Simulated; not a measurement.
# CdAg3: one candidate of a structure search, part 3 of 4

The task: take a trial cell of CdAg3 to zero force and stress.

DFT PBE, scalar-relativistic, plane waves, PAW. Earlier steps stand in the parts before.

### 4 Another rough relaxation

The end of the coarse run is the new start.

input.yaml

```yaml
crystal:
  lattice:
    - [5.6251871828, -2.331e-07, 0.0]
    - [-2.8125933896, 4.8715551179, 0.0]
    - [0.0, 0.0, 23.8]
  atoms:
    - { symbol: Cd, position: [0.0, 0.0, 0.2941176471] }
    - { symbol: Ag, position: [0.5007814717, 0.0, 0.2941176471] }
    - { symbol: Ag, position: [0.0, 0.5007814717, 0.2941176471] }
    - { symbol: Ag, position: [0.4992185283, 0.4992185283, 0.2941176471] }
  periodic: [true, true, false]
basis:
  ecutwfc: 420
kpoints:
  mp_grid: { grid: [6, 6, 1] }
hamiltonian:
  xc: pbe
scf:
  occupations: { method: gaussian, width: 0.1 }
  lower_state_search: "off"
output:
  forces: true
  stress: true
  eigenvalues: true
relax:
  adjacent_minimum: "off"
  f_tol: 0.04
  max_steps: 70
  cell: { stress_2d_tol: 0.16 }
```

The run is started by

```console
$ dft run input.yaml --threads 1 --pin off --max-ram 2560MiB --backend cpu --events-out ev --progress --plain --runs-dir out
```

The program printed, shortened:

```text
Warning: RAYON_NUM_THREADS=1 ignored (pool sized by the plan → 1); use --threads N
[...]
Pseudopotentials: kind: paw
Pseudopotential: Cd, paw, valence charge 20, recommended cutoff 420 eV (normal), Cd.paw
Pseudopotential: Ag, paw, valence charge 19, recommended cutoff 420 eV (normal), Ag.paw
Functional definition: PBE
[...]
Crystal: 4 atoms, lattice volume = 652.201 Å³
[...]
    - [5.648701951692917, -2.3403353385299327e-7, 5.004150026192527e-82]
    - [-2.824350773167473, 4.891919505589572, -2.09217486586549e-82]
    - [2.1172410307381957e-81, 2.0025678100837546e-82, 23.8]
  atoms:
    - { symbol: Cd, position: [3.8548128735517547e-20, 1.8441748499780495e-27, 0.2941176471] }
    - { symbol: Ag, position: [0.4998243785980167, 2.839214734527012e-20, 0.2941176471] }
    - { symbol: Ag, position: [-2.7755575615628914e-17, 0.49982437859801665, 0.2941176471] }
    - { symbol: Ag, position: [0.5001756214019835, 0.5001756214019834, 0.2941176471] }
```

Run time: 2.1 min. Hardware: 1 thread of Arm Neoverse N1, shared host; peak memory 0.71 GiB.

Relaxation path:

| step | energy from step 1 (eV/cell) | largest force component (eV/Å) | area (Å²) |
| --- | --- | --- | --- |
| 1 | 0.0000 | 0.0182 | 27.403 |
| 2 | -0.0023 | 0.0039 | 27.633 |
| 3 | -0.0026 | 0.0039 | 27.633 |

Step 1 is the start. The plane-wave basis is chosen anew at step 3, where the geometry repeats and the energy can jump.

|  | before | after |
| --- | --- | --- |
| a (Å) | 5.625 | 5.649 |
| b (Å) | 5.625 | 5.649 |
| γ (°) | 120.0 | 120.0 |
| area (Å²/atom) | 6.85 | 6.91 |
| thickness between outermost nuclei (Å) | 0.00 | 0.00 |
| shortest distance (Å) | 2.808 | 2.823 |
| layer group | p6/mmm (No. 80) | p6/mmm (No. 80) |

### 5 Final relaxation

The end of the coarse run is the new start.

input.yaml

```yaml
crystal:
  lattice:
    - [5.6487019517, -2.34e-07, 0.0]
    - [-2.8243507732, 4.8919195056, 0.0]
    - [0.0, 0.0, 23.8]
  atoms:
    - { symbol: Cd, position: [0.0, 0.0, 0.2941176471] }
    - { symbol: Ag, position: [0.4998243786, 0.0, 0.2941176471] }
    - { symbol: Ag, position: [0.0, 0.4998243786, 0.2941176471] }
    - { symbol: Ag, position: [0.5001756214, 0.5001756214, 0.2941176471] }
  periodic: [true, true, false]
basis:
  ecutwfc: 420
kpoints:
  mp_grid: { grid: [12, 12, 1] }
hamiltonian:
  xc: pbe
scf:
  occupations: { method: gaussian, width: 0.1 }
output:
  forces: true
  stress: true
  eigenvalues: true
  write_density: true
  write_potential: true
  elf: true
  volumetric_format: npy
relax:
  adjacent_minimum: "off"
  f_tol: 0.01
  max_steps: 80
  cell: { stress_2d_tol: 0.02 }
```

The run is started by

```console
$ dft run input.yaml --threads 1 --pin off --max-ram 2560MiB --backend cpu --events-out ev --progress --plain --runs-dir out
```

The program printed:

```text
Warning: RAYON_NUM_THREADS=1 ignored (pool sized by the plan → 1); use --threads N
[... 9 set-up lines as earlier in the session ...]
Crystal: 4 atoms, lattice volume = 657.665 Å³
Basis set: ecut = 420 eV, 12847 PW (Γ), exchange–correlation on 80×80×320 points (8 copies of the dense FFT grid, shifted against one another)
Bands: 47, of which v1, the nominal top of the filled ones, is band 39 counted from 1 (38 counted from 0)
[... 1 set-up line as earlier in the session ...]
Space group: P-62m (ITA 189), of the structure as read, at distance tolerance 8.7e-5 Å
k-points: 19 of 144 (time reversal used)
[... 8 set-up lines as earlier in the session ...]
SCF iter   1: F=—  HF=-31024.640342 eV  |F-HF|=—  |Δ(HF+E_count)|=         —  Δρ=7.91e-4  dr2=1.23e-2  ethr=1.77e-3  ⟨swp⟩=20.6  Hψ=6480  notcnv=0  defer=7
preconditioner: auto → LDOS  [metal: Δε(μ)=0.091 eV  Ē_g=8.737 eV  σ=0.100 eV  W_gap=0.41  n_scr=80 (ndim 8)  ℏωp=9.7 eV  f_vac=0.816  D(μ)=1.86/eV (n_scr^D=4)  β→1.0]
SCF iter   2: F=—  HF=-31024.644907 eV  |F-HF|=—  |Δ(HF+E_count)|=   4.56e-3  Δρ=5.84e-4  dr2=1.87e-3  ethr=1.60e-5  ⟨swp⟩=3.8  Hψ=2398  notcnv=0  defer=52
SCF iter   3: F=—  HF=-31024.645508 eV  |F-HF|=—  |Δ(HF+E_count)|=   6.02e-4  Δρ=7.00e-4  dr2=2.55e-3  ethr=2.43e-6  ⟨swp⟩=3.0  Hψ=2034  notcnv=0  defer=51
SCF iter   4: F=—  HF=-31024.644668 eV  |F-HF|=—  |Δ(HF+E_count)|=   8.41e-4  Δρ=7.60e-5  dr2=3.56e-5  ethr=2.43e-6  ⟨swp⟩=2.6  Hψ=1802  notcnv=0  defer=51
SCF iter   5: F=—  HF=-31024.644752 eV  |F-HF|=—  |Δ(HF+E_count)|=   8.50e-5  Δρ=5.15e-5  dr2=1.36e-5  ethr=4.62e-8  ⟨swp⟩=3.8  Hψ=2179  notcnv=0  defer=51
SCF iter   6: F=—  HF=-31024.644751 eV  |F-HF|=—  |Δ(HF+E_count)|=   1.79e-6  Δρ=5.85e-6  dr2=2.02e-7  ethr=1.77e-8  ⟨swp⟩=2.4  Hψ=1415  notcnv=0  defer=51
iter 7 did not close the SCF: its close was put off until two iterations running show no level that it waits for move by more than its bar (scf_convergence_deferred on its scf_iter line)
SCF iter   7: F=-31024.644751 eV  HF=-31024.644751 eV  |F-HF|=6.77e-8  |Δ(HF+E_count)|=   5.98e-7  Δρ=1.35e-6  dr2=8.86e-9  ethr=1.30e-10  ⟨swp⟩=44.0  Hψ=10519  notcnv=0
iter 8 did not close the SCF: its close was put off until two iterations running show no level that it waits for move by more than its bar (scf_convergence_deferred on its scf_iter line)
SCF iter   8: F=-31024.644751 eV  HF=-31024.644751 eV  |F-HF|=5.13e-9  |Δ(HF+E_count)|=   6.66e-8  Δρ=2.08e-7  dr2=4.01e-10  ethr=1.15e-11  ⟨swp⟩=21.3  Hψ=6971  notcnv=0
SCF iter   9: F=-31024.644751 eV  HF=-31024.644751 eV  |F-HF|=3.93e-10  |Δ(HF+E_count)|=   4.96e-9  Δρ=4.45e-8  dr2=9.11e-12  ethr=1.00e-12  ⟨swp⟩=15.3  Hψ=6257  notcnv=0
SCF 1 converged in 9 iterations: F = -31024.644751 eV  dr2 = 9.11e-12
relax step   1: F+E_penalty+E_count = -31024.64475137 eV  Δ(F+E_penalty+E_count) = +0.000e0 eV  max|allowed force component| = 3.776e-3 eV/Å  Δτ_max = 0.0000 Å  P = +0.193 N/m  Ω = 657.665 Å³  fix = [c, alpha, beta]  reactions: c +0.000 N/m  (9 SCF iters, dr2 threshold 1.00e-7 eV, accepted)
Crystal: 4 atoms, lattice volume = 660.926 Å³
Basis set: ecut = 420 eV, 12919 PW (Γ), exchange–correlation on 80×80×320 points (8 copies of the dense FFT grid, shifted against one another)
[... 2 set-up lines as earlier in the session ...]
iter 1 solved again at ethr=6.77e-8 eV; its pass at ethr=3.10e-3 eV (dr2=5.22e-5 eV) is discarded
SCF iter   1: F=—  HF=-31024.645555 eV  |F-HF|=—  |Δ(HF+E_count)|=         —  Δρ=1.54e-4  dr2=1.67e-4  ethr=6.77e-8  ⟨swp⟩=4.2  Hψ=5124  notcnv=0
eigensolver tolerance schedule calibrated: the retry pair's looser diagonalisation under-reported the residual by θ = 0.69 (0.15/decade); ethr = c·dr2/N_el runs at the constant in force after the calibration composes with the one it found (an armed cap, an earlier calibration), c = 4.6e-2
preconditioner: auto → LDOS  [metal: Δε(μ)=0.093 eV  Ē_g=8.719 eV  σ=0.100 eV  W_gap=0.41  n_scr=80 (ndim 8)  ℏωp=9.7 eV  f_vac=0.818  D(μ)=1.82/eV (n_scr^D=4)  β→1.0]
SCF iter   2: F=—  HF=-31024.645581 eV  |F-HF|=—  |Δ(HF+E_count)|=   2.63e-5  Δρ=2.25e-4  dr2=2.74e-4  ethr=6.77e-8  ⟨swp⟩=3.1  Hψ=1989  notcnv=0
SCF iter   3: F=—  HF=-31024.645512 eV  |F-HF|=—  |Δ(HF+E_count)|=   6.91e-5  Δρ=3.93e-5  dr2=7.16e-6  ethr=6.77e-8  ⟨swp⟩=3.0  Hψ=1934  notcnv=0
iter 4 did not close the SCF: its close was put off until two iterations running show no level that it waits for move by more than its bar (scf_convergence_deferred on its scf_iter line)
SCF iter   4: F=-31024.645483 eV  HF=-31024.645482 eV  |F-HF|=1.86e-7  |Δ(HF+E_count)|=   2.95e-5  Δρ=3.73e-6  dr2=6.85e-8  ethr=5.55e-11  ⟨swp⟩=21.8  Hψ=10441  notcnv=0
SCF iter   5: F=-31024.645483 eV  HF=-31024.645483 eV  |F-HF|=3.07e-8  |Δ(HF+E_count)|=   1.79e-7  Δρ=1.20e-6  dr2=7.57e-9  ethr=4.08e-11  ⟨swp⟩=13.7  Hψ=7314  notcnv=0
SCF 2 converged in 5 iterations: F = -31024.645483 eV  dr2 = 7.57e-9
relax step   2: F+E_penalty+E_count = -31024.64548254 eV  Δ(F+E_penalty+E_count) = -7.312e-4 eV  max|allowed force component| = 5.210e-4 eV/Å  Δτ_max = 0.0011 Å  P = +0.016 N/m  Ω = 660.926 Å³  energy of the carried Pulay correction = -1.645e-4 eV  fix = [c, alpha, beta]  reactions: c +0.000 N/m  (5 SCF iters, dr2 threshold 9.32e-8 eV, accepted)
[... 1 set-up line as earlier in the session ...]
iter 1 solved again at ethr=1.21e-6 eV; its pass at ethr=3.10e-3 eV (dr2=9.29e-4 eV) is discarded
SCF iter   1: F=—  HF=-31024.645572 eV  |F-HF|=—  |Δ(HF+E_count)|=         —  Δρ=5.89e-6  dr2=4.29e-8  ethr=1.21e-6  ⟨swp⟩=5.7  Hψ=9583  notcnv=0  defer=4
eigensolver tolerance schedule: the retry pair's looser diagonalisation over-reported the residual by 21637.57 of it (diagonalisation noise at an unbounded share of the residual, at the tolerance the schedule requests for it); recorded, not acted on — ethr = c·dr2/N_el stays at c = 1.0e-1
preconditioner: auto → LDOS  [metal: Δε(μ)=0.092 eV  Ē_g=8.706 eV  σ=0.100 eV  W_gap=0.41  n_scr=80 (ndim 8)  ℏωp=9.7 eV  f_vac=0.818  D(μ)=1.83/eV (n_scr^D=4)  β→1.0]
SCF iter   2: F=—  HF=-31024.645646 eV  |F-HF|=—  |Δ(HF+E_count)|=   7.33e-5  Δρ=2.29e-6  dr2=2.13e-8  ethr=5.57e-11  ⟨swp⟩=6.1  Hψ=3594  notcnv=0  defer=1
SCF iter   3: F=—  HF=-31024.645645 eV  |F-HF|=—  |Δ(HF+E_count)|=   3.02e-7  Δρ=9.89e-7  dr2=6.05e-9  ethr=2.77e-11  ⟨swp⟩=2.7  Hψ=1831  notcnv=0  defer=1
SCF iter   4: F=—  HF=-31024.645645 eV  |F-HF|=—  |Δ(HF+E_count)|=   2.22e-7  Δρ=1.64e-7  dr2=2.29e-10  ethr=7.85e-12  ⟨swp⟩=3.3  Hψ=1894  notcnv=0  defer=1
SCF iter   5: F=—  HF=-31024.645646 eV  |F-HF|=—  |Δ(HF+E_count)|=   7.88e-8  Δρ=6.70e-8  dr2=3.70e-11  ethr=1.00e-12  ⟨swp⟩=3.0  Hψ=1614  notcnv=0  defer=1
SCF iter   6: F=-31024.645646 eV  HF=-31024.645646 eV  |F-HF|=1.24e-10  |Δ(HF+E_count)|=   6.93e-9  Δρ=1.51e-8  dr2=1.30e-12  ethr=1.00e-12  ⟨swp⟩=32.9  Hψ=6758  notcnv=0
the search or the solves at the SCF's close seem to have found levels that the self-consistency loop had missed (the run counts 1). By its estimate they hold under 1e-12 electrons; where the run keeps them, the occupations were computed again with them
SCF 3 converged in 6 iterations: F = -31024.645646 eV  dr2 = 1.30e-12
relax step   3: F+E_penalty+E_count = -31024.64564552 eV  Δ(F+E_penalty+E_count) = -1.630e-4 eV  max|allowed force component| = 5.016e-4 eV/Å  Δτ_max = 0.0000 Å  P = +0.016 N/m  Ω = 660.926 Å³  fix = [c, alpha, beta]  reactions: c +0.000 N/m  stress off target by 1.57e-2 N/m on what of the cell is left free  SCF on the basis re-selected at this cell (its energy is not comparable with the rows above)  (6 SCF iters)
basis re-selected at this cell: Δ(F+E_penalty+E_count) = -1.630e-4 eV, ΔP = -0.001 N/m vs the last step (what re-selecting the basis moved, of the pressure what is left beyond the Pulay correction that the steps carried, after the strain that the cell walked since its last selection, with what the two solves' SCF thresholds leave and, on support functions, any second-order correction that the steps lacked; it is no measure of the basis error at this ecutwfc). This SCF's stress stands 1.57e-2 N/m from its target on what of the cell is left free (relax.cell.stress_2d_tol is 2.00e-2 N/m) and its largest allowed force component is 5.02e-4 eV/Å (relax.f_tol is 1.00e-2 eV/Å): within both
SCF converged after 6 iterations
Free energy (F): -31024.645646 eV
Harris-Foulkes:  -31024.645646 eV  (|F-HF|=1.24e-10)
Internal energy: -31024.636504 eV  (E = F + TS)
E sigma→0 (E₀):  -31024.641075 eV
Entropy (-TS):   -0.009141 eV (-2.285 meV/atom)
Fermi energy:    -4.020411 eV
--- Per-component energies (eV) ---
  E_band       = -2659.909238
  E_kinetic    = 2087.537098
  E_local      = -114578.531614  (includes V_loc(G=0)·N_el)
  E_nonlocal   = 272.474569
  E_hartree    = 56129.223905
  E_xc         = -729.097960
  E_vxc        = -922.855930  (∫ρ·V_xc dr)
  E_paw        = -15790.054100  (= ΣΔE_a)
  E_vpaw       = -1776.982201  (= ΣTr[D̂ρ^β])
  E_aug_tail   = 0.000936  (compensation charges beyond the density's cutoff)
  E_ewald      = 41583.810663
  E_smearing   = -0.009141  (= −TS)
  E_closure    = -0.000000  (closes the sum)
  Σ components = -31024.645646   (vs F -31024.645646, Δ=0.00e0)
--- Forces (eV/Å), atoms counted from 1 ---
  atom   1  Cd     0.00000000     0.00000000     0.00000000
  atom   2  Ag    -0.00050159     0.00000000     0.00000000
  atom   3  Ag     0.00025079    -0.00043439     0.00000000
  atom   4  Ag     0.00025079     0.00043439     0.00000000
  max |Σ_I F_I| component: 1.08e-19 eV/Å
--- 2D stress c σ (N/m, compression-positive) ---
        0.015748      -0.000000       0.000000
       -0.000000       0.015748       0.000000
        0.000000       0.000000       0.000000
  P = ½ c Tr σ = 0.0157 N/m
--- Band table (eV; the first three rows and the last of 19) ---
  k-point 0: bands = ["-106.6723", "-95.6635", "-95.6518", "-95.6518", "-67.7665", "-67.7044", "-67.7044", "-59.2332", "-59.2305", "-59.2305", "-59.1680", "-59.0969", "-59.0969", "-59.0761", "-59.0621", "-59.0621", "-12.8329", "-12.8329", "-12.7859", "-12.5810", "-12.5810", "-10.0486", "-9.7214", "-9.0194", "-9.0194", "-8.7645", "-8.2445", "-8.2445", "-7.6455", "-7.5531", "-7.5531", "-7.5047", "-7.2535", "-7.2535", "-7.1974", "-7.1974", "-6.5216", "-3.7370", "-3.1635", "-3.1635", "-2.3367", "-0.8821 (-0.8821°)", "-0.2898 (-0.3016°)", "0.1445 (-0.0016°)", "0.1576", "0.1576", "0.8074"]
  k-point 1: bands = ["-106.6723", "-95.6633", "-95.6520", "-95.6518", "-67.7665", "-67.7044", "-67.7044", "-59.2318", "-59.2299", "-59.2294", "-59.1688", "-59.0991", "-59.0973", "-59.0759", "-59.0623", "-59.0621", "-12.8266", "-12.8211", "-12.7763", "-12.5800", "-12.5785", "-10.0081", "-9.6940", "-9.0227", "-8.9924", "-8.7487", "-8.2531", "-8.2332", "-7.6381", "-7.5738", "-7.5705", "-7.5161", "-7.2900", "-7.2583", "-7.2450", "-7.2129", "-6.5875", "-3.6646", "-3.5141", "-3.1541", "-2.5409", "-0.5771 (-0.5772°)", "-0.2429 (-0.2547°)", "0.1890 (0.0420°)", "0.2890", "0.6048", "0.8500"]
  k-point 2: bands = ["-106.6723", "-95.6628", "-95.6525", "-95.6518", "-67.7665", "-67.7044", "-67.7044", "-59.2311", "-59.2260", "-59.2242", "-59.1712", "-59.1056", "-59.0983", "-59.0752", "-59.0629", "-59.0621", "-12.8128", "-12.7885", "-12.7464", "-12.5772", "-12.5715", "-9.8903", "-9.6129", "-9.0277", "-8.9127", "-8.7031", "-8.2750", "-8.1997", "-7.6792", "-7.6266", "-7.5808", "-7.5510", "-7.3911", "-7.3707", "-7.2700", "-7.2498", "-6.7634", "-4.2845", "-3.4558", "-3.1324", "-2.8451", "-0.1465 (-0.1562°)", "0.0912 (0.0885°)", "0.3210 (0.1726°)", "0.6682", "0.9773", "1.1274"]
  k-point 18: bands = ["-106.6723", "-95.6577", "-95.6577", "-95.6518", "-67.7665", "-67.7043", "-67.7043", "-59.2199", "-59.2042", "-59.2042", "-59.1606", "-59.1606", "-59.1082", "-59.0691", "-59.0691", "-59.0621", "-12.6673", "-12.6673", "-12.6371", "-12.5508", "-12.5508", "-8.8708", "-8.7311", "-8.7311", "-8.6403", "-8.6160", "-8.6160", "-8.3278", "-8.2460", "-8.2460", "-7.7721", "-7.7721", "-7.6559", "-7.6559", "-7.4610", "-7.4178", "-6.5611", "-6.1930", "-6.1930", "-1.3310", "-0.8292", "-0.8292", "0.9683 (0.9683°)", "0.9683 (0.9683°)", "1.1014 (1.1014°)", "1.6465", "1.7528"]
  ° read free of the cell's end (the report's vacuum.weakly_bound_levels)
--- Relaxed structure (2 steps of the walk, 2 accepted, 1 SCFs on fresh bases) ---
  F+E_penalty+E_count = -31024.64564552 eV   max|allowed force component| = 5.016e-4 eV/Å   (the final SCF, on the basis selected at the relaxed cell)
  cell:  # Å, volume = 660.9257 Å³
    - [5.662686561363562, -2.3457935054993296e-7, 0.0]
    - [-2.8313430775301036, 4.904030533099268, 0.0]
    - [0.0, 0.0, 23.8]
  atoms:
    - { symbol: Cd, position: [-2.7703903329382907e-21, -5.5407810634330734e-21, 0.29411764710000005] }
    - { symbol: Ag, position: [0.5000239769675145, -1.8786926072304365e-20, 0.29411764710000005] }
    - { symbol: Ag, position: [-5.551115123125783e-17, 0.5000239769675145, 0.29411764710000005] }
    - { symbol: Ag, position: [0.4999760230324855, 0.49997602303248545, 0.29411764710000005] }
```

Wall time 7.2 min (1 thread of Arm Neoverse N1, shared host); peak memory 0.91 GiB.

The steps of the relaxation:

```csv
step,energy from step 1 (eV/cell),largest force component (eV/Å),area (Å²)
1,0.0000,0.0038,27.633
2,-0.0007,0.0005,27.770
3,-0.0009,0.0005,27.770
```

Step 1 is the start. The plane-wave basis is chosen anew at step 3, where the geometry repeats and the energy can jump.

|  | before | after |
| --- | --- | --- |
| a (Å) | 5.649 | 5.663 |
| b (Å) | 5.649 | 5.663 |
| γ (°) | 120.0 | 120.0 |
| area (Å²/atom) | 6.91 | 6.94 |
| thickness between outermost nuclei (Å) | 0.00 | 0.00 |
| shortest distance (Å) | 2.823 | 2.831 |
| layer group | p6/mmm (No. 80) | p6/mmm (No. 80) |

Density in a lattice plane of the grid's cell (edges 5.66 and 5.66 Å, at 0.294 of the third edge), which holds Cd and Ag.

Ten even steps from ' ' (0.19 e/Å³) to '@' (26.54 e/Å³):
```
##==..            ..==++++--..            ..==##
::..              ..::--::..              ..::--
                    ..                          
                                                
                                                
                                                
    ..                      ..                  
::--::..              ..::--::..              ..
++**==::            ..--++++==..            ..--
##**--..          ..--**##**--..          ..--**
++--..            ..==++++--..            ::==**
::..              ..::--::..              ..::--
                    ..                      ..  
                                                
                                                
                                                
                            ..                  
::--::..              ..::--::..              ..
####==..            ..--++++==..            ..==
@@##==..          ..--**##**--..          ..==##
```
Columns run along the first of these edges and rows up along the second, over one cell in 24 and 20 even steps from the bottom left corner. Atoms in the plane (fractional): Cd at (1.00, 1.00), Ag at (0.50, 1.00), Ag at (1.00, 0.50), Ag at (0.50, 0.50).

ELF in the same plane.

Ten even steps from ' ' (0.19) to '@' (0.92):
```
%%**--..        ::==**####**==::        ..==**%%
==--..          ::==++++++--..          ::--==++
..              ..------::..            ..::::::
                    ..                          
                                                
    ....                    ....                
::------..            ..::------..            ..
++++++==::          ..--++++++==::          ..--
####**==::        ::==**####**==::        ::==**
@@%%**--..      ..--**%%%%%%**--..      ..--**%%
##**==::        ::==**####**==::        ::==**##
++--..          ::==++++++--..          ::==++++
::..            ..------::..            ..------
                  ....                    ....  
                                                
                            ..                  
..::::::..            ..::------..              
==++==--::          ..--++++++==::          ..--
%%%%**==..        ::==**####**==::        ..--**
@@%%++--..      ..--**%%@@%%**--..      ..--++%%
```
Columns run along the first of these edges and rows up along the second, over one cell in 24 and 20 even steps from the bottom left corner. Atoms in the plane (fractional): Cd at (1.00, 1.00), Ag at (0.50, 1.00), Ag at (1.00, 0.50), Ag at (0.50, 0.50).

Both are smooth fields of the valence electrons: close to the nuclei they are not physical.

### 6 Changed: mp_grid.shift [0.5, 0.5, 0.0], dr2_threshold 1.0e-08

input.yaml

```yaml
crystal:
  lattice:
    - [5.6626865614, -2.346e-07, 0.0]
    - [-2.8313430775, 4.9040305331, 0.0]
    - [0.0, 0.0, 23.8]
  atoms:
    - { symbol: Cd, position: [0.0, 0.0, 0.2941176471] }
    - { symbol: Ag, position: [0.500023977, 0.0, 0.2941176471] }
    - { symbol: Ag, position: [0.0, 0.500023977, 0.2941176471] }
    - { symbol: Ag, position: [0.499976023, 0.499976023, 0.2941176471] }
  periodic: [true, true, false]
basis:
  ecutwfc: 420
kpoints:
  mp_grid: { grid: [12, 12, 1], shift: [0.5, 0.5, 0.0] }
hamiltonian:
  xc: pbe
scf:
  occupations: { method: gaussian, width: 0.1 }
  convergence: { dr2_threshold: 1.0e-08 }
output:
  forces: true
  eigenvalues: true
  stress: true
```

The run is started by

```console
$ dft run input.yaml --threads 1 --pin off --max-ram 2560MiB --backend cpu --events-out ev --progress --plain --runs-dir out
```

The program printed, shortened:

```text
Warning: crystal.symmetry: narrowed to the stabiliser of the k-point mesh — unitary ops 12 → 4; excluded 8 operations that carry a point of the 12×12×1 mesh (shift [0.5, 0.5, 0]) off the mesh (the run samples exactly the mesh kpoints.mp_grid names, as under crystal.symmetry.detect: false, [...]
Warning: output.stress: scf.convergence.dr2_threshold = 1e-8 eV is looser than the 4e-10 eV advised for a printed stress (1e-10 eV for each atom of the cell: 4). What an SCF threshold leaves in a stress goes as its square root, and in the free energy as the threshold itself, and one [...]
Warning: RAYON_NUM_THREADS=1 ignored (pool sized by the plan → 1); use --threads N
[...]
[... 1 set-up line as earlier in the session ...]
[...]
SCF converged after 8 iterations
Free energy (F): -31024.665058 eV
[...]
E sigma→0 (E₀):  -31024.663162 eV
Entropy (-TS):   -0.003791 eV (-0.948 meV/atom)
Fermi energy:    -3.978843 eV
[...]
--- Forces (eV/Å), atoms counted from 1 ---
  atom   1  Cd     0.00000016     0.00000027     0.00000000
  atom   2  Ag    -0.00050991    -0.00000103     0.00000000
  atom   3  Ag     0.00025406    -0.00044211     0.00000000
  atom   4  Ag     0.00025572     0.00044292     0.00000000
[...]
--- 2D stress c σ (N/m, compression-positive) ---
       -0.134078       0.131270       0.000000
        0.131270       0.017499       0.000000
        0.000000       0.000000       0.000000
  P = ½ c Tr σ = -0.0583 N/m
--- Band table (eV; the first three rows and the last of 42) ---
[...]
  ° read free of the cell's end (the report's vacuum.weakly_bound_levels)
```

It took 5.7 min on 1 thread of Arm Neoverse N1, shared host; peak memory 1.2 GiB.

| run | ending | energy change | gap (eV) | force (eV/Å) | cycles | time |
| --- | --- | --- | --- | --- | --- | --- |
| step 5 | converged | 0 | 0.00 | 0.00 | - | 7.2 min |
| variant | converged | -4.9 meV/atom | 0.00 | 0.00 | 8 | 5.7 min |

Changing the k-point mesh and convergence setting moves the energy by -4.9 meV/atom. Sampling errors of the energy have no fixed sign. Of the settings changed, the mesh is the one that moves energies this far.

(Part 3 of 4 ends here.)
